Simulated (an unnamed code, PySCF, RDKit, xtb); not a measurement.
# CrO2F2: which of the isomers drawn lies lowest?, part 2 of 2

A sample of isomers of CrO2F2 is drawn. Aim: find which of them has the lowest free energy at 298.15 K, then its properties. The sample is small against all isomers, and the most stable one of this formula need not be in it. One structure proposed beforehand is put among the starts (marked given), to see whether the search confirms or beats it.

xtb, the unnamed code and PySCF; isolated molecules. Earlier steps stand in the parts before.

### Step 13. Density, orbitals and dipole (PBE0/def2-TZVPD)

input.yaml

```yaml
crystal:
  periodic: [false, false, false]
  atoms:
    - {symbol: Cr, position_ang: [0.005281, 0.002691, 0.011742]}
    - {symbol: F, position_ang: [-1.102405, -0.397079, -1.192903]}
    - {symbol: F, position_ang: [1.446744, -0.839603, -0.213379]}
    - {symbol: O, position_ang: [-0.579220, -0.341789, 1.377243]}
    - {symbol: O, position_ang: [0.279400, 1.502180, -0.024204]}
basis:
  gaussian:
    orbitals: def2-TZVPD
hamiltonian:
  xc: {name: PBE0}
output: {forces: true, orbitals: {seedname: orbitals}}
```

Launch:

```sh
dft run input.yaml --threads 2 --pin off --max-ram 5220MiB --events-out events.jsonl --progress --plain --runs-dir runs
```

Output, cut to the lines that bear on the results:

```text
Warning: RAYON_NUM_THREADS=2 ignored (pool sized by the plan → 2); use --threads N
Functional definition: PBE0
  name "PBE0"
[...]
1258 factors; their error is unknown
[...]
mean field -37939.90061013 eV, -1394.2656308339 hartree, gradient 5.1e-5 eV, S^2 0.000000; 0 other end points of the search recorded, 0 dependent functions left out
[...]
reference -37939.90066545 eV, -1394.2656328670 hartree; 29, 29 occupied and 179, 179 virtual orbitals, 1258 factors
Total energy: -37939.90066545 eV, -1394.2656328670 hartree
Atom 0 at     0.005281     0.002691     0.011742 Å, force     0.025132    -0.093521    -0.107654 eV/Å
Atom 1 at    -1.102405    -0.397079    -1.192903 Å, force    -0.395797    -0.163518    -0.457642 eV/Å
Atom 2 at     1.446744    -0.839603    -0.213379 Å, force     0.526716    -0.323663    -0.103162 eV/Å
Atom 3 at    -0.579220    -0.341789     1.377243 Å, force    -0.293367    -0.172115     0.685711 eV/Å
Atom 4 at     0.279400     1.502180    -0.024204 Å, force     0.137316     0.752818    -0.017253 eV/Å
Dipole moment:    -0.000101     0.000375     0.000432 e Å
```

It took 6 s on 2 threads of Arm Neoverse V2, shared host; peak memory 0.56 GiB.

### Step 14. Frequencies after a tight-binding relaxation (GFN2-xTB)

start.xyz

```xyz
5
c026
Cr     0.005281     0.002691     0.011742
F     -1.102405    -0.397079    -1.192903
F      1.446744    -0.839603    -0.213379
O     -0.579220    -0.341789     1.377243
O      0.279400     1.502180    -0.024204
```

Launch:

```sh
xtb start.xyz --gfn 2 --ohess tight
```

Output, cut to the lines that bear on the results:

```text
* xtb version 6.7.1
[...]
          :  # basis functions                  26          :
[...]
          :  # electrons                        32          :
[...]
          :  Hamiltonian                  GFN2-xTB          :
[...]
          :  net charge                          0          :
          :  unpaired electrons                  0          :
[...]
   *** convergence criteria satisfied after 16 iterations ***
[...]
   *** GEOMETRY OPTIMIZATION CONVERGED AFTER 7 ITERATIONS ***
[...]
   *** convergence criteria satisfied after 3 iterations ***
[...]
         ::                     SUMMARY                     ::
         :::::::::::::::::::::::::::::::::::::::::::::::::::::
         :: total energy             -19.699851304211 Eh    ::
         :: gradient norm              0.000197196967 Eh/a0 ::
         :: HOMO-LUMO gap              3.025065057721 eV    ::
         ::.................................................::
         :: SCC energy               -19.771364344953 Eh    ::
         :: -> isotropic ES            0.091444320625 Eh    ::
         :: -> anisotropic ES          0.001468230428 Eh    ::
         :: -> anisotropic XC          0.001374501733 Eh    ::
         :: -> dispersion             -0.002279000367 Eh    ::
         :: repulsion energy           0.071513040742 Eh    ::
         :: add. restraining           0.000000000000 Eh    ::
         :: total charge               0.000000000000 e     ::
         :::::::::::::::::::::::::::::::::::::::::::::::::::::
[...]
        16        2.0000           -0.5312694             -14.4566 (HOMO)
        17                         -0.4201000             -11.4315 (LUMO)
[...]
     #   Z          covCN         q      C6AA      α(0)
     1  24          2.837     0.815   150.545    31.742
     2   9          0.677    -0.150    10.750     3.871
     3   9          0.677    -0.150    10.750     3.871
     4   8          0.742    -0.257    19.069     5.852
     5   8          0.742    -0.257    19.069     5.852
[...]
          | TOTAL ENERGY              -19.699851304178 Eh   |
          | TOTAL ENTHALPY            -19.683033584952 Eh   |
          | TOTAL FREE ENERGY         -19.717998070304 Eh   |
          | GRADIENT NORM               0.000197160026 Eh/α |
[...]
```

### Step 15. Electronic excitations (TD-PBE0/def2-SVPD)

An in-house driver calls PySCF's response routines at TD-PBE0/def2-SVPD; it has no typed input.

Output:

```text
coarse grid: 28416 points
cycle   1  E = -1393.4095893267  dE =  4.008e-01  |g| = 1.385e+00  |ddm| = 4.271e+00
cycle   2  E = -1383.3203097060  dE =  1.009e+01  |g| = 7.442e+00  |ddm| = 3.989e+00
cycle   3  E = -1393.5955809037  dE = -1.028e+01  |g| = 7.964e-01  |ddm| = 3.650e+00
cycle   4  E = -1393.6712569704  dE = -7.568e-02  |g| = 4.525e-01  |ddm| = 8.241e-01
cycle   5  E = -1393.7077718132  dE = -3.651e-02  |g| = 9.735e-02  |ddm| = 3.710e-01
cycle   6  E = -1393.7096958043  dE = -1.924e-03  |g| = 1.447e-02  |ddm| = 8.784e-02
cycle   7  E = -1393.7097276558  dE = -3.185e-05  |g| = 7.440e-03  |ddm| = 1.517e-02
cycle   8  E = -1393.7097324913  dE = -4.836e-06  |g| = 5.361e-03  |ddm| = 6.829e-03
cycle   9  E = -1393.7097374219  dE = -4.931e-06  |g| = 1.543e-03  |ddm| = 3.185e-03
final grid: 58880 points
cycle  10  E = -1393.7098503215  dE =  1.104e-05  |g| = 8.769e-03  |ddm| = 4.479e-03
cycle  11  E = -1393.7094752753  dE =  3.750e-04  |g| = 5.086e-02  |ddm| = 2.491e-02
cycle  12  E = -1393.7098614283  dE = -3.862e-04  |g| = 1.448e-03  |ddm| = 2.143e-02
cycle  13  E = -1393.7098618152  dE = -3.870e-07  |g| = 2.608e-04  |ddm| = 1.037e-03
cycle  14  E = -1393.7098618276  dE = -1.238e-08  |g| = 7.411e-05  |ddm| = 2.092e-04
cycle  15  E = -1393.7098618286  dE = -1.010e-09  |g| = 1.222e-05  |ddm| = 5.278e-05
cycle  16  E = -1393.7098618287  dE = -3.229e-11  |g| = 4.948e-06  |ddm| = 1.342e-05
converged SCF energy = -1393.7098618287

Static polarisability (au): isotropic 37.173, principal 34.146 36.690 40.682

Singlet excitations
state   eV       nm        f      main configurations
  1   3.6019    344.2   0.00040   H->L+1 0.97
  2   3.6306    341.5   0.00355   H->L 0.94
  3   4.4466    278.8   0.00000   H-2->L 0.83, H->L+2 0.10
  4   4.4994    275.6   0.00482   H-1->L 0.94
  5   4.6898    264.4   0.00000   H->L+2 0.87, H-2->L 0.11
  6   4.8772    254.2   0.00007   H-3->L 0.73, H-2->L+1 0.22
  7   5.0778    244.2   0.00000   H-3->L+1 0.90
  8   5.1328    241.6   0.00199   H-1->L+1 0.69, H->L+3 0.21

Triplet excitations (Tamm-Dancoff, eV): 2.9333 3.1718 3.7164
```

The roots found:

| excited state | energy (eV) | strength |
| --- | --- | --- |
| 1 | 3.602 | 0.0004 |
| 2 | 3.631 | 0.0036 |
| 3 | 4.447 | 0.0000 |
| 4 | 4.499 | 0.0048 |
| 5 | 4.690 | 0.0000 |
| 6 | 4.877 | 0.0001 |
| 7 | 5.078 | 0.0000 |
| 8 | 5.133 | 0.0020 |

### Step 16. NMR shieldings (GIAO PBE0/pcSseg-1)

An in-house driver calls PySCF's response routines at GIAO PBE0/pcSseg-1; it has no typed input.

Output:

```text
coarse grid: 28416 points
cycle   1  E = -1393.5927066849  dE =  4.609e-01  |g| = 1.612e+00  |ddm| = 2.720e+00
cycle   2  E = -1379.9171357216  dE =  1.368e+01  |g| = 9.833e+00  |ddm| = 3.331e+00
cycle   3  E = -1393.5907766001  dE = -1.367e+01  |g| = 1.702e+00  |ddm| = 2.907e+00
cycle   4  E = -1393.8237329578  dE = -2.330e-01  |g| = 9.490e-01  |ddm| = 6.948e-01
cycle   5  E = -1393.9520218083  dE = -1.283e-01  |g| = 2.713e-01  |ddm| = 3.167e-01
cycle   6  E = -1393.9609852329  dE = -8.963e-03  |g| = 6.650e-02  |ddm| = 6.323e-02
cycle   7  E = -1393.9615662381  dE = -5.810e-04  |g| = 6.758e-03  |ddm| = 2.085e-02
cycle   8  E = -1393.9615717004  dE = -5.462e-06  |g| = 2.579e-03  |ddm| = 3.177e-03
final grid: 58880 points
cycle   9  E = -1393.9616763521  dE =  2.366e-05  |g| = 1.360e-02  |ddm| = 5.038e-03
cycle  10  E = -1393.9609118736  dE =  7.645e-04  |g| = 7.769e-02  |ddm| = 2.683e-02
cycle  11  E = -1393.9616955574  dE = -7.837e-04  |g| = 5.536e-03  |ddm| = 2.274e-02
cycle  12  E = -1393.9617010767  dE = -5.519e-06  |g| = 6.237e-04  |ddm| = 2.570e-03
cycle  13  E = -1393.9617011443  dE = -6.756e-08  |g| = 1.381e-04  |ddm| = 3.353e-04
cycle  14  E = -1393.9617011471  dE = -2.816e-09  |g| = 3.622e-05  |ddm| = 6.062e-05
cycle  15  E = -1393.9617011474  dE = -2.715e-10  |g| = 1.314e-05  |ddm| = 2.766e-05
converged SCF energy = -1393.9617011474

GIAO shielding tensors (ppm)
atom      isotropic    diamagn.    paramagn.     s11        s22        s33       span
  0 Cr   -2836.945    1808.907   -4645.852  -3408.261  -2613.690  -2488.883    919.378
  1 F      -68.116     475.718    -543.833   -454.775     12.624    237.804    692.579
  2 F      -68.100     475.708    -543.807   -454.753     12.638    237.816    692.569
  3 O    -1261.668     400.480   -1662.148  -2221.589  -1097.538   -465.878   1755.711
  4 O    -1261.684     400.482   -1662.166  -2221.581  -1097.610   -465.861   1755.719
```

Isotropic shieldings (absolute, not shifts):

| atoms | shielding (ppm) |
| --- | --- |
| Cr1 | -2836.9 |
| F2 | -68.1 |
| F3 | -68.1 |
| O4 | -1261.7 |
| O5 | -1261.7 |

### Step 17. The cation at the same geometry (PBE0/def2-TZVPD)

input.yaml

```yaml
crystal:
  periodic: [false, false, false]
  atoms:
    - symbol: Cr
      position_ang: [0.005281, 0.002691, 0.011742]
    - symbol: F
      position_ang: [-1.102405, -0.397079, -1.192903]
    - symbol: F
      position_ang: [1.446744, -0.839603, -0.213379]
    - symbol: O
      position_ang: [-0.579220, -0.341789, 1.377243]
    - symbol: O
      position_ang: [0.279400, 1.502180, -0.024204]
basis:
  gaussian:
    orbitals: def2-TZVPD
total_charge: 1
magnetization:
  spin_polarized: true
  initial_magnetization: 1
hamiltonian:
  xc: pbe0
```

Launch:

```sh
dft run input.yaml --threads 2 --pin off --max-ram 5220MiB --events-out events.jsonl --progress --plain --runs-dir runs
```

Output:

```text
Warning: RAYON_NUM_THREADS=2 ignored (pool sized by the plan → 2); use --threads N
[... 2 set-up lines as earlier in the session ...]
  parameter a = 0.25
  parameter kappa = 0.804
  parameter beta = 0.06672455060314922
  exchange = (1 - a)*pbe_x(kappa = kappa, mu = beta*pi^2/3) + a*exact_x
  correlation = pbe_c(beta = beta)
1258 factors; their error is unknown
mean field evaluation 1: about -37913.5618 eV, gradient 7.3e1 eV
mean field evaluation 2: about -37544.2043 eV, gradient 3.9e2 eV
mean field evaluation 4: about -37910.6810 eV, gradient 6.9e1 eV
mean field evaluation 8: about -37927.0978 eV, gradient 3.2e-1 eV
mean field evaluation 16: about -37927.2053 eV, gradient 3.9e-2 eV
mean field evaluation 32: about -37926.9964 eV, gradient 1.7e0 eV
mean field -37927.20532041 eV, -1393.7990875420 hartree, gradient 6.0e-5 eV, S^2 0.887981; 2 other end points of the search recorded, 0 dependent functions left out
reference -37927.20536629 eV, -1393.7990892282 hartree; 29, 28 occupied and 179, 180 virtual orbitals, 1258 factors
Total energy: -37927.20536629 eV, -1393.7990892282 hartree
```

Run time: 12 s. Hardware: 2 threads of Arm Neoverse V2, shared host; peak memory 0.7 GiB.

Difference from the parent: 12.70 eV.

### Step 18. The anion at the same geometry (PBE0/def2-TZVPD)

input.yaml

```yaml
crystal:
  periodic: [false, false, false]
  atoms:
    - {symbol: Cr, position_ang: [0.005281, 0.002691, 0.011742]}
    - {symbol: F, position_ang: [-1.102405, -0.397079, -1.192903]}
    - {symbol: F, position_ang: [1.446744, -0.839603, -0.213379]}
    - {symbol: O, position_ang: [-0.579220, -0.341789, 1.377243]}
    - {symbol: O, position_ang: [0.279400, 1.502180, -0.024204]}
basis:
  gaussian: {orbitals: def2-TZVPD}
total_charge: -1
magnetization: {spin_polarized: true, initial_magnetization: 1}
hamiltonian: {xc: pbe0}
scf: {lower_state_search: off}
```

Launch:

```sh
dft run input.yaml --threads 2 --pin off --max-ram 5220MiB --events-out events.jsonl --progress --plain --runs-dir runs
```

Output, cut to the lines that bear on the results:

```text
Warning: RAYON_NUM_THREADS=2 ignored (pool sized by the plan → 2); use --threads N
[... 2 set-up lines as earlier in the session ...]
[...]
1258 factors; their error is unknown
[...]
mean field -37942.82294318 eV, -1394.3730245928 hartree, gradient 2.5e-6 eV, S^2 0.762340; 0 other end points of the search recorded, 0 dependent functions left out
reference -37942.82298491 eV, -1394.3730261263 hartree; 30, 29 occupied and 178, 179 virtual orbitals, 1258 factors
Total energy: -37942.82298491 eV, -1394.3730261263 hartree
Checks for a lower state left out: stability, starts, cluster_reference, orbital_swaps, neighbouring_geometries, increment
```

It took 5.7 s on 2 threads of Arm Neoverse V2, shared host; peak memory 0.63 GiB.

Parent less the species with the added electron: 2.92 eV.

### Step 19. The triplet at the same geometry (PBE0/def2-TZVPD)

input.yaml

```yaml
basis:
  gaussian:
    orbitals: def2-TZVPD
crystal:
  periodic: [false, false, false]
  atoms:
    - {symbol: Cr, position_ang: [0.005281, 0.002691, 0.011742]}
    - {symbol: F, position_ang: [-1.102405, -0.397079, -1.192903]}
    - {symbol: F, position_ang: [1.446744, -0.839603, -0.213379]}
    - {symbol: O, position_ang: [-0.579220, -0.341789, 1.377243]}
    - {symbol: O, position_ang: [0.279400, 1.502180, -0.024204]}
magnetization:
  spin_polarized: true
  initial_magnetization: 2
hamiltonian:
  xc: {name: PBE0}
```

Launch:

```sh
dft run input.yaml --threads 2 --pin off --max-ram 5220MiB --events-out events.jsonl --progress --plain --runs-dir runs
```

Output, cut to the lines that bear on the results:

```text
Warning: RAYON_NUM_THREADS=2 ignored (pool sized by the plan → 2); use --threads N
[... 7 set-up lines as earlier in the session ...]
1258 factors; their error is unknown
mean field evaluation 1: about -37930.4854 eV, gradient 5.2e1 eV
mean field evaluation 2: about -37797.4288 eV, gradient 2.5e2 eV
mean field evaluation 4: about -37936.8389 eV, gradient 1.5e1 eV
mean field evaluation 8: about -37937.5202 eV, gradient 1.6e-1 eV
mean field evaluation 16: about -37937.6233 eV, gradient 2.3e-3 eV
mean field evaluation 32: about -37937.3597 eV, gradient 5.5e0 eV
mean field -37937.62330477 eV, -1394.1819414055 hartree, gradient 7.7e-6 eV, S^2 2.027894; 4 other end points of the search recorded, 0 dependent functions left out
reference -37937.62335955 eV, -1394.1819434187 hartree; 30, 28 occupied and 178, 180 virtual orbitals, 1258 factors
Total energy: -37937.62335955 eV, -1394.1819434187 hartree
```

Run time: 25 s. Hardware: 2 threads of Arm Neoverse V2, shared host; peak memory 1 GiB.

It lies 2.28 eV above the singlet.

### Step 20. Stability of the closed-shell solution (PBE0/def2-SVP)

input.py

```python
from pyscf import gto, dft

mol = gto.M(
    atom='''
Cr       0.005281       0.002691       0.011742
F       -1.102405      -0.397079      -1.192903
F        1.446744      -0.839603      -0.213379
O       -0.579220      -0.341789       1.377243
O        0.279400       1.502180      -0.024204
''',
    verbose=3,
    charge=0,
    basis='def2-svp',
    max_memory=3720,
)

mf = dft.RKS(mol)
mf.xc = 'pbe0'
mf = mf.density_fit(auxbasis='def2-universal-jkfit')
mf.grids.level = 3
mf.max_cycle = 100
mf.kernel()
if not mf.converged:
    mf = mf.newton().run(mf.mo_coeff, mf.mo_occ)

e_final = mf.e_tot
print('E = %.10f Eh' % e_final)
mo_i, mo_e, stable_i, stable_e = mf.stability(internal=True, external=True, return_status=True)
print('stable: internal', stable_i, 'external', stable_e)
```

Launch:

```sh
OMP_NUM_THREADS=2 python input.py
```

Output:

```text
converged SCF energy = -1393.67184377739
E = -1393.6718437774 Eh
<class 'pyscf.df.df_jk.DFRKS'> wavefunction is stable in the internal stability analysis
<class 'pyscf.df.df_jk.DFRKS'> wavefunction is stable in the real -> complex stability analysis
<class 'pyscf.df.df_jk.DFRKS'> wavefunction is stable in the RHF/RKS -> UHF/UKS stability analysis
stable: internal True external True
```

### Step 21. Summary of results

The summary covers parts 1 to 2.

| quantity | value |
| --- | --- |
| lowest structure found | [O][Cr]([O])([F])[F] ‡, singlet, C2v |
| next finalist | [O][Cr]([O])([F])[F] ‡, triplet, 49.0 kcal/mol higher in G |
| share at equilibrium, among the finalists | 100.0 % |
| funnel | 8 starts, 1 minima at GFN2-xTB, 2 screening runs, 2 relaxed, 2 ranked |
| harmonic wavenumbers, lowest and highest (PBE0-D4/def2-SVP) | 229 and 1186 cm⁻¹ |
| rotational constants, same geometry | 0.1546, 0.1387, 0.1268 cm⁻¹ |
| dipole moment (PBE0/def2-TZVPD) | 0.00 D |
| HOMO energy (PBE0/def2-TZVPD) | -10.54 eV |
| LUMO energy (PBE0/def2-TZVPD) | -4.88 eV |
| HOMO–LUMO gap (PBE0/def2-TZVPD) | 5.66 eV |
| lowest excitation (TD-PBE0/def2-SVPD) | 3.60 eV (f = 0.000) |
| lowest triplet excitation, same level, Tamm-Dancoff | 2.93 eV |
| vertical ionisation energy | 12.70 eV |
| vertical electron affinity | 2.92 eV |
| vertical triplet less singlet | +2.28 eV |

What this shows: The search ends on `[O][Cr]([O])([F])[F]` ‡. The margin of 49.0 kcal/mol over the next finalist is beyond the usual error of the last level; it says nothing of structures that weren't ranked. r2SCAN-D4/def2-SVP, PBE0-D4/def2-SVP and MP2/def2-SVP already put its bonding pattern lowest among the structures in one piece; HF/def2-SVP favours the triplet [O][Cr]([O])([F])[F] ‡. A large T1 diagnostic among the finalists warns that one reference determinant may not suffice. It concerns: the winner; the finalist [O][Cr]([O])([F])[F] ‡ (triplet). The structure proposed beforehand is the winner. Lowest found is not proven lowest: the search is finite, and each finalist counts with one conformer. Only 1 drawn pattern was tried, so whole families of isomers are missing, and the result ranks this sample alone. The lowest isomer need not be the one that is made and kept in a bottle, which depends on barriers.

